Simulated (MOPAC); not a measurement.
# C2H8AlNO2 (SMILES NCOC[O][AlH2]), step by step

Aim: a geometry optimisation (singlet C2H8AlNO2, PM6-DH2), then a structure relaxation (singlet C2H8AlNO2, PM6-DH2), then a calculation of the kind “saddle” (singlet C2H8AlNO2, PM6-DH2), then a transition-state search (singlet C2H8AlNO2, PM6-DH2), then the harmonic vibrations (singlet C2H8AlNO2, PM6-DH2), then the intrinsic reaction coordinate (singlet C2H8AlNO2, PM6-DH2) of C2H8AlNO2. 

The results are computed with MOPAC 23.2.5.

3 further runs of the same task are left out: 1 that didn't finish, 2 set aside as unsound or not needed.

### Step 1. Starting point

C2H8AlNO2: 14 atoms, total charge 0, spin state singlet. SMILES: `NCOC[O][AlH2]`. The shape comes from a force field and isn't a relaxed structure. This is one conformer, not always the lowest. The run starts from this shape.

Bond lengths: N1–C2 1.424 Å, C2–O3 1.387 Å, O3–C4 1.494 Å, C4–O5 1.349 Å, O5–Al6 1.871 Å, N1–H7 1.096 Å, N1–H8 1.000 Å, C2–H9 1.069 Å, C2–H10 1.119 Å, C4–H11 1.091 Å, C4–H12 1.113 Å, Al6–H13 1.608 Å, Al6–H14 1.577 Å. Some angles: N1–C2–O3 106.4°, C2–O3–C4 111.3°, O3–C4–O5 112.0°, C4–O5–Al6 110.5°, N1–C2–H9 109.9°, N1–C2–H10 108.5°, O3–C2–H9 110.7°, O3–C2–H10 111.0°, C2–N1–H7 105.5°, C2–N1–H8 109.6°.

### Step 2. A geometry optimisation at PM6-DH2 (run 1)

Contents of run.mop:

```
PM6-DH2 SINGLET GNORM=0.2 CYCLES=200 AUX(PRECISION=9) THREADS=1
C2H8AlNO2, PM6-DH2
NCOC[O][AlH2]
N -2.302300 1 0.461000 1 0.648000 1
C -1.280300 1 0.358400 1 -0.338500 1
O -0.427100 1 -0.651200 1 0.083200 1
C 0.775700 1 -0.749700 1 -0.797000 1
O 1.600000 1 0.308200 1 -0.648500 1
Al 2.537400 1 0.185400 1 0.965700 1
H -2.965200 1 1.261000 1 0.299900 1
H -2.866200 1 -0.364200 1 0.633000 1
H -1.712800 1 0.116500 1 -1.286000 1
H -0.743600 1 1.338600 1 -0.396600 1
H 1.200100 1 -1.736900 1 -0.608500 1
H 0.382600 1 -0.782500 1 -1.837400 1
H 1.894300 1 0.842700 1 2.284800 1
H 3.894300 1 -0.616400 1 1.026800 1
```

Command:

```
mopac run.mop
```

run.out (excerpt; [...] marks lines left out):

```text
MOPAC v23.2.5
PM6-DH2 CALCULATION RESULTS
[...]
 *  GNORM      - EXIT WHEN GRADIENT NORM DROPS BELOW 0.200
[...]
           Empirical Formula: C2 H8 N O2 Al  =    14 atoms
      MOLECULAR POINT GROUP   :   C1
[...]
          *                 WARNING                   *
          *                                           *
[...]
          *              END OF WARNING               *
          *                                           *
[...]
 CYCLE:     1 TIME:   0.012 TIME LEFT:  2.00D  GRAD.:   168.565 HEAT: -31.04888
[...]
 CYCLE:   120 TIME:   0.008 TIME LEFT:  2.00D  GRAD.:     0.192 HEAT: -68.87585
[...]
     SCF FIELD WAS ACHIEVED
[...]
          FINAL HEAT OF FORMATION =        -68.87585 KCAL/MOL =    -288.17658 KJ/MOL
          COSMO AREA              =        139.85 SQUARE ANGSTROMS
          COSMO VOLUME            =        135.25 CUBIC ANGSTROMS
          GRADIENT NORM           =          0.19243          =       0.05143 PER ATOM
          IONIZATION POTENTIAL    =          9.875987 EV
          HOMO LUMO ENERGIES (EV) =         -9.876  0.545
          NO. OF FILLED LEVELS    =         18
          MOLECULAR WEIGHT        =        105.0722         POINT GROUP:  C1
[...]
                             CARTESIAN COORDINATES
   1    N       -1.946588891     0.456737853     0.923693461
   2    C       -1.132021707     0.510092688    -0.273316743
   3    O       -0.057776409    -0.497753979    -0.094297769
   4    C        0.917151937    -0.665832240    -1.240293874
   5    O        2.045302657    -0.030911794    -0.755635107
   6   Al        1.550638328     0.089277105     1.021692570
   7    H       -2.245474876    -0.488458527     1.148937569
   8    H       -1.501430062     0.862464002     1.740873271
   9    H       -1.700932992     0.161225587    -1.161011993
  10    H       -0.694133688     1.512108951    -0.453397039
  11    H        1.005750662    -1.765361002    -1.309042091
  12    H        0.547423988    -0.179840849    -2.152769157
  13    H        1.340845084     1.555006675     1.518611533
[...]
              NET ATOMIC CHARGES AND DIPOLE CONTRIBUTIONS
  ATOM NO.   TYPE          CHARGE      No. of ELECS.   s-Pop       p-Pop       d-Pop
    1          N          -0.500888        5.5009     1.56696     3.93393
    2          C           0.105435        3.8946     1.11618     2.77838
    3          O          -0.532462        6.5325     1.85761     4.67486
    4          C           0.293769        3.7062     1.11026     2.59597
    5          O          -0.626963        6.6270     1.86290     4.76407
    6         Al           0.492950        2.5071     0.99391     1.46543     0.04770
    7          H           0.234988        0.7650     0.76501
    8          H           0.229993        0.7700     0.77001
    9          H           0.135935        0.8641     0.86407
   10          H           0.143786        0.8562     0.85621
   11          H           0.118190        0.8818     0.88181
   12          H           0.100727        0.8993     0.89927
[...]
 DIPOLE           X         Y         Z       TOTAL
 POINT-CHG.    -3.375     0.004    -0.408     3.399
 HYBRID         0.748    -0.578     0.225     0.972
 SUM           -2.627    -0.574    -0.184     2.695
[...]
 * JOB ENDED NORMALLY *
[...]
```

Wall time 0.8 s (1 thread of Arm Neoverse N1, shared host).

The path in brief:

```
step  energy from the first frame kept (eV)  largest force (eV/Å)
   0                                 0.0000                3.8609
   5                                -0.6029                1.4135
  10                                -0.6694                0.2334
  15                                -0.7003                0.2508
  20                                -0.7493                0.1936
  25                                -0.8672                0.4976
  30                                -1.0080                0.5198
  35                                -1.1304                0.4245
  40                                -1.2358                0.5051
  45                                -1.3329                0.4866
  50                                -1.4741                0.8741
  55                                -1.5733                0.3049
  60                                -1.6070                0.1298
  65                                -1.6163                0.0944
  70                                -1.6237                0.0360
  75                                -1.6244                0.0196
  80                                -1.6248                0.0188
  85                                -1.6251                0.0130
  90                                -1.6257                0.0748
  95                                -1.6302                0.1851
 100                                -1.6361                0.0986
 105                                -1.6395                0.1015
 110                                -1.6402                0.0118
 115                                -1.6402                0.0079
 119                                -1.6403                0.0050
```

After the run. Bond lengths: N1–C2 1.449 Å, C2–O3 1.484 Å, O3–C4 1.514 Å, C4–O5 1.382 Å, O3–Al6 2.044 Å, O5–Al6 1.849 Å, N1–H7 1.017 Å, N1–H8 1.015 Å, C2–H9 1.111 Å, C2–H10 1.108 Å, C4–H11 1.105 Å, C4–H12 1.098 Å, Al6–H13 1.562 Å, Al6–H14 1.561 Å. Some angles: N1–C2–O3 106.4°, C2–O3–C4 116.8°, C2–O3–Al6 116.1°, C4–O3–Al6 86.5°, O3–C4–O5 102.1°, C4–O5–Al6 98.5°, O3–Al6–O5 70.5°, N1–C2–H9 111.1°, N1–C2–H10 112.9°, O3–C2–H9 104.7°.

### Step 3. Base: a geometry optimisation at PM6-DH2 (run 2)

Contents of c2h8alno2.mop:

```
PM6-DH2 SINGLET CYCLES=200 GNORM=0.2 AUX(PRECISION=6) T=10M THREADS=1
C2H8AlNO2 charge 0

N -2.302300 1 0.461000 1 0.648000 1
C -1.280300 1 0.358400 1 -0.338500 1
O -0.427100 1 -0.651200 1 0.083200 1
C 0.775700 1 -0.749700 1 -0.797000 1
O 1.600000 1 0.308200 1 -0.648500 1
Al 2.537400 1 0.185400 1 0.965700 1
H -2.965200 1 1.261000 1 0.299900 1
H -2.866200 1 -0.364200 1 0.633000 1
H -1.712800 1 0.116500 1 -1.286000 1
H -0.743600 1 1.338600 1 -0.396600 1
H 2.594119 1 0.095839 1 -0.360557 1
H 0.382600 1 -0.782500 1 -1.837400 1
H 1.894300 1 0.842700 1 2.284800 1
H 3.894300 1 -0.616400 1 1.026800 1
```

Command:

```
mopac c2h8alno2.mop
```

c2h8alno2.out (excerpt; [...] marks lines left out):

```text
MOPAC v23.2.5
PM6-DH2 CALCULATION RESULTS
[...]
 *  GNORM      - EXIT WHEN GRADIENT NORM DROPS BELOW 0.200
[...]
           Empirical Formula: C2 H8 N O2 Al  =    14 atoms
      MOLECULAR POINT GROUP   :   C1
[...]
          *                 WARNING                   *
          *                                           *
[...]
          *              END OF WARNING               *
          *                                           *
[...]
 CYCLE:     1 TIME:   0.012 TIME LEFT: 10.00M  GRAD.:   582.772 HEAT:  167.9388
[...]
 CYCLE:   173 TIME:   0.008 TIME LEFT:  9.98M  GRAD.:     0.118 HEAT: -42.33668
[...]
     SCF FIELD WAS ACHIEVED
[...]
          FINAL HEAT OF FORMATION =        -42.33668 KCAL/MOL =    -177.13666 KJ/MOL
          COSMO AREA              =        148.35 SQUARE ANGSTROMS
          COSMO VOLUME            =        141.78 CUBIC ANGSTROMS
          GRADIENT NORM           =          0.11831          =       0.03162 PER ATOM
          IONIZATION POTENTIAL    =          9.522560 EV
          HOMO LUMO ENERGIES (EV) =         -9.523  0.303
          NO. OF FILLED LEVELS    =         18
          MOLECULAR WEIGHT        =        105.0722         POINT GROUP:  C1
[...]
              NET ATOMIC CHARGES AND DIPOLE CONTRIBUTIONS
  ATOM NO.   TYPE          CHARGE      No. of ELECS.   s-Pop       p-Pop       d-Pop
    1          N          -0.537830        5.5378     1.58386     3.95397
    2          C           0.099282        3.9007     1.11211     2.78861
    3          O          -0.537583        6.5376     1.84731     4.69028
    4          C           0.110709        3.8893     1.16150     2.72779
    5          O          -0.568240        6.5682     1.80952     4.75872
    6         Al           0.408016        2.5920     1.07950     1.48172     0.03076
    7          H           0.224351        0.7756     0.77565
    8          H           0.217706        0.7823     0.78229
    9          H           0.136017        0.8640     0.86398
   10          H           0.145499        0.8545     0.85450
   11          H           0.321327        0.6787     0.67867
   12          H           0.123460        0.8765     0.87654
[...]
 DIPOLE           X         Y         Z       TOTAL
 POINT-CHG.     0.501    -0.391     1.394     1.532
 HYBRID         0.339     0.017     0.016     0.339
 SUM            0.840    -0.374     1.410     1.683
[...]
 * JOB ENDED NORMALLY *
[...]
```

Run time: 1.4 s. Hardware: 1 thread of Arm Neoverse N1, shared host.

Steps, from the record of the run:

```
step  energy from the first frame kept (eV)  largest force (eV/Å)
   0                                 0.0000               17.6868
   7                                -7.1678                1.0270
  14                                -7.4365                0.7772
  21                                -8.1377                0.8504
  28                                -8.3252                0.2823
  35                                -8.3885                0.2284
  42                                -8.4364                0.1620
  49                                -8.7290                2.3673
  56                                -8.9295                0.2314
  63                                -8.9652                0.1071
  70                                -8.9703                0.1435
  77                                -8.9779                0.0479
  84                                -8.9872                0.1502
  91                                -9.0018                0.4438
  98                                -9.0234                0.0894
 105                                -9.0419                0.3161
 112                                -9.0648                0.0737
 119                                -9.0722                0.1974
 126                                -9.0985                0.0966
 133                                -9.1080                0.0829
 140                                -9.1157                0.1134
 147                                -9.1172                0.0237
 154                                -9.1176                0.0214
 161                                -9.1182                0.0061
 168                                -9.1183                0.0195
 172                                -9.1184                0.0029
```

After the run. Bond lengths: N1–C2 1.462 Å, C2–O3 1.457 Å, O3–C4 1.410 Å, C4–O5 1.413 Å, C4–Al6 1.973 Å, N1–H7 1.016 Å, N1–H8 1.014 Å, C2–H9 1.107 Å, C2–H10 1.110 Å, O5–H11 0.979 Å, C4–H12 1.103 Å, Al6–H13 1.563 Å, Al6–H14 1.564 Å. Some angles: N1–C2–O3 110.8°, C2–O3–C4 118.0°, O3–C4–O5 110.2°, O3–C4–Al6 96.2°, O5–C4–Al6 112.4°, N1–C2–H9 111.7°, N1–C2–H10 111.1°, O3–C2–H9 109.7°, O3–C2–H10 101.8°, C2–N1–H7 111.9°.

### Step 4. A calculation of the kind “saddle” at PM6-DH2 (run 3)

Contents of mol.mop:

```
PM6-DH2 SADDLE XYZ AUX(PRECISION=6) THREADS=1
job C2H8AlNO2

N     -1.946589     0.456738     0.923693
C     -1.132022     0.510093    -0.273317
O     -0.057776    -0.497754    -0.094298
C      0.917152    -0.665832    -1.240294
O      2.045303    -0.030912    -0.755635
Al     1.550638     0.089277     1.021693
H     -2.245475    -0.488459     1.148938
H     -1.501430     0.862464     1.740873
H     -1.700933     0.161226    -1.161012
H     -0.694134     1.512109    -0.453397
H      1.005751    -1.765361    -1.309042
H      0.547424    -0.179841    -2.152769
H      1.340845     1.555007     1.518612
H      1.865075    -1.158559     1.905656

N     -2.245377    -0.268368     0.133501
C     -1.290492     0.713012    -0.378025
O     -0.001281     0.575246     0.285876
C      0.925042    -0.341479    -0.251559
O      1.501542     0.183019    -1.429793
Al     2.171430    -0.305201     1.277710
H     -2.323350    -0.229861     1.145689
H     -2.003228    -1.219200    -0.124249
H     -1.157845     0.621806    -1.473223
H     -1.584455     1.743665    -0.089500
H      1.687211     1.141317    -1.350894
H      0.503472    -1.313387    -0.558362
H      3.228340     0.843216     1.354253
H      2.024064    -1.459721     2.322754
```

Command:

```
mopac mol.mop
```

mol.out (excerpt; [...] marks lines left out):

```text
MOPAC v23.2.5
PM6-DH2 CALCULATION RESULTS
[...]
           Empirical Formula: C2 H8 N O2 Al  =    14 atoms
      MOLECULAR POINT GROUP   :   C1
[...]
          *                 WARNING                   *
          *                                           *
[...]
          *              END OF WARNING               *
          *                                           *
[...]
 GRADIENT NORM       0.117494
[...]
 GRADIENT NORM       2.138317
[...]
 GRADIENT NORM      25.603586
[...]
     SCF FIELD WAS ACHIEVED
[...]
          FINAL HEAT OF FORMATION =         -8.42318 KCAL/MOL =     -35.24257 KJ/MOL
          COSMO AREA              =        141.41 SQUARE ANGSTROMS
          COSMO VOLUME            =        136.20 CUBIC ANGSTROMS
          GRADIENT NORM           =          8.14797          =       2.17764 PER ATOM
          IONIZATION POTENTIAL    =          8.586497 EV
          HOMO LUMO ENERGIES (EV) =         -8.586  0.560
          NO. OF FILLED LEVELS    =         18
          MOLECULAR WEIGHT        =        105.0722         POINT GROUP:  C1
[...]
              NET ATOMIC CHARGES AND DIPOLE CONTRIBUTIONS
  ATOM NO.   TYPE          CHARGE      No. of ELECS.   s-Pop       p-Pop       d-Pop
    1          N          -0.503420        5.5034     1.57630     3.92712
    2          C           0.070923        3.9291     1.12422     2.80486
    3          O          -0.421242        6.4212     1.84049     4.58075
    4          C          -0.088330        4.0883     1.28194     2.80639
    5          O          -0.626045        6.6260     1.89342     4.73263
    6         Al           0.482083        2.5179     0.99454     1.47467     0.04870
    7          H           0.226004        0.7740     0.77400
    8          H           0.230474        0.7695     0.76953
    9          H           0.145054        0.8549     0.85495
   10          H           0.145958        0.8540     0.85404
   11          H           0.431107        0.5689     0.56889
   12          H           0.101129        0.8989     0.89887
[...]
 DIPOLE           X         Y         Z       TOTAL
 POINT-CHG.    -1.330    -0.914     0.633     1.734
 HYBRID         0.248     0.206    -0.115     0.342
 SUM           -1.082    -0.709     0.518     1.393
[...]
 * JOB ENDED NORMALLY *
[...]
```

Run time: 11 s. Hardware: 1 thread of Arm Neoverse N1, shared host.

### Step 5. Base: a saddle-point search at PM6-DH2 (run 4)

Contents of input.mop:

```
PM6-DH2 TS GNORM=0.1 CYCLES=150 THREADS=1 AUX(PRECISION=6)
C2H8AlNO2

N     -2.099509 +1     0.169698 +1     0.482993 +1
C     -0.839288 +1     0.832117 +1     0.197375 +1
O      0.202073 +1    -0.253341 +1     0.264745 +1
C      0.911165 +1    -0.540480 +1    -0.963016 +1
O      2.211560 +1     0.183092 +1    -0.753718 +1
Al     1.930458 +1     0.330296 +1     1.099089 +1
H     -2.147614 +1    -0.177097 +1     1.436151 +1
H     -2.274146 +1    -0.611503 +1    -0.144177 +1
H     -0.821580 +1     1.267939 +1    -0.821477 +1
H     -0.609642 +1     1.606802 +1     0.955270 +1
H      2.170832 +1    -1.142771 +1    -0.932695 +1
H      0.386824 +1    -0.225124 +1    -1.853377 +1
H      1.801072 +1     1.799165 +1     1.607226 +1
H      2.455468 +1    -0.924381 +1     1.867041 +1
```

Command:

```
mopac input.mop
```

input.out (excerpt; [...] marks lines left out):

```text
MOPAC v23.2.5
PM6-DH2 CALCULATION RESULTS
[...]
 *  GNORM      - EXIT WHEN GRADIENT NORM DROPS BELOW 0.100
[...]
           Empirical Formula: C2 H8 N O2 Al  =    14 atoms
      MOLECULAR POINT GROUP   :   C1
[...]
          *                 WARNING                   *
          *                                           *
[...]
          *              END OF WARNING               *
          *                                           *
[...]
 CYCLE:     1 TIME:   0.203 TIME LEFT:  2.00D  GRAD.:    25.108 HEAT: -8.337840
[...]
 CYCLE:    51 TIME:   0.008 TIME LEFT:  2.00D  GRAD.:     0.096 HEAT: -10.70854
[...]
     SCF FIELD WAS ACHIEVED
[...]
          FINAL HEAT OF FORMATION =        -10.70854 KCAL/MOL =     -44.80452 KJ/MOL
          COSMO AREA              =        140.61 SQUARE ANGSTROMS
          COSMO VOLUME            =        135.77 CUBIC ANGSTROMS
          GRADIENT NORM           =          0.09613          =       0.02569 PER ATOM
          IONIZATION POTENTIAL    =          8.503215 EV
          HOMO LUMO ENERGIES (EV) =         -8.503  0.717
          NO. OF FILLED LEVELS    =         18
          MOLECULAR WEIGHT        =        105.0722         POINT GROUP:  C1
[...]
              NET ATOMIC CHARGES AND DIPOLE CONTRIBUTIONS
  ATOM NO.   TYPE          CHARGE      No. of ELECS.   s-Pop       p-Pop       d-Pop
    1          N          -0.512107        5.5121     1.57743     3.93468
    2          C           0.065277        3.9347     1.12134     2.81338
    3          O          -0.420037        6.4200     1.83788     4.58216
    4          C          -0.119973        4.1200     1.32167     2.79830
    5          O          -0.590789        6.5908     1.88458     4.70621
    6         Al           0.482284        2.5177     0.99857     1.47107     0.04808
    7          H           0.230891        0.7691     0.76911
    8          H           0.226372        0.7736     0.77363
    9          H           0.141377        0.8586     0.85862
   10          H           0.147859        0.8521     0.85214
   11          H           0.447011        0.5530     0.55299
   12          H           0.093331        0.9067     0.90667
[...]
 DIPOLE           X         Y         Z       TOTAL
 POINT-CHG.    -1.213    -0.573     1.004     1.676
 HYBRID         0.430     0.268    -0.487     0.703
 SUM           -0.783    -0.305     0.517     0.986
[...]
 * JOB ENDED NORMALLY *
[...]
```

Wall time 0.66 s (1 thread of Arm Neoverse N1, shared host).

Step by step:

```
step  energy from the first frame kept (eV)  largest force (eV/Å)
   0                                 0.0000                0.8541
   3                                -0.0294                0.1337
   6                                -0.0645                0.5061
   9                                -0.0843                0.1352
  12                                -0.0909                0.1876
  15                                -0.0968                0.1258
  18                                -0.0999                0.1653
  21                                -0.1017                0.1960
  24                                -0.1026                0.1015
  27                                -0.1028                0.0223
  30                                -0.1028                0.0155
  33                                -0.1026                0.0957
  36                                -0.1026                0.0860
  39                                -0.1027                0.0609
  42                                -0.1024                0.0263
  45                                -0.1028                0.0163
  48                                -0.1028                0.0024
  50                                -0.1028                0.0018
```

After the run. Bond lengths: N1–C2 1.454 Å, C2–O3 1.491 Å, O3–C4 1.441 Å, C4–O5 1.512 Å, O3–Al6 2.015 Å, O5–Al6 1.875 Å, N1–H7 1.017 Å, N1–H8 1.016 Å, C2–H9 1.107 Å, C2–H10 1.110 Å, C4–H12 1.074 Å, Al6–H13 1.561 Å, Al6–H14 1.560 Å. Some angles: N1–C2–O3 107.7°, C2–O3–C4 117.7°, C2–O3–Al6 113.3°, C4–O3–Al6 91.5°, O3–C4–O5 101.6°, C4–O5–Al6 94.9°, O3–Al6–O5 72.0°, N1–C2–H9 111.7°, N1–C2–H10 110.8°, O3–C2–H9 110.3°. A long bond or contact: C4–H11 1.448 Å.

(Continued in part 2 of 2.)
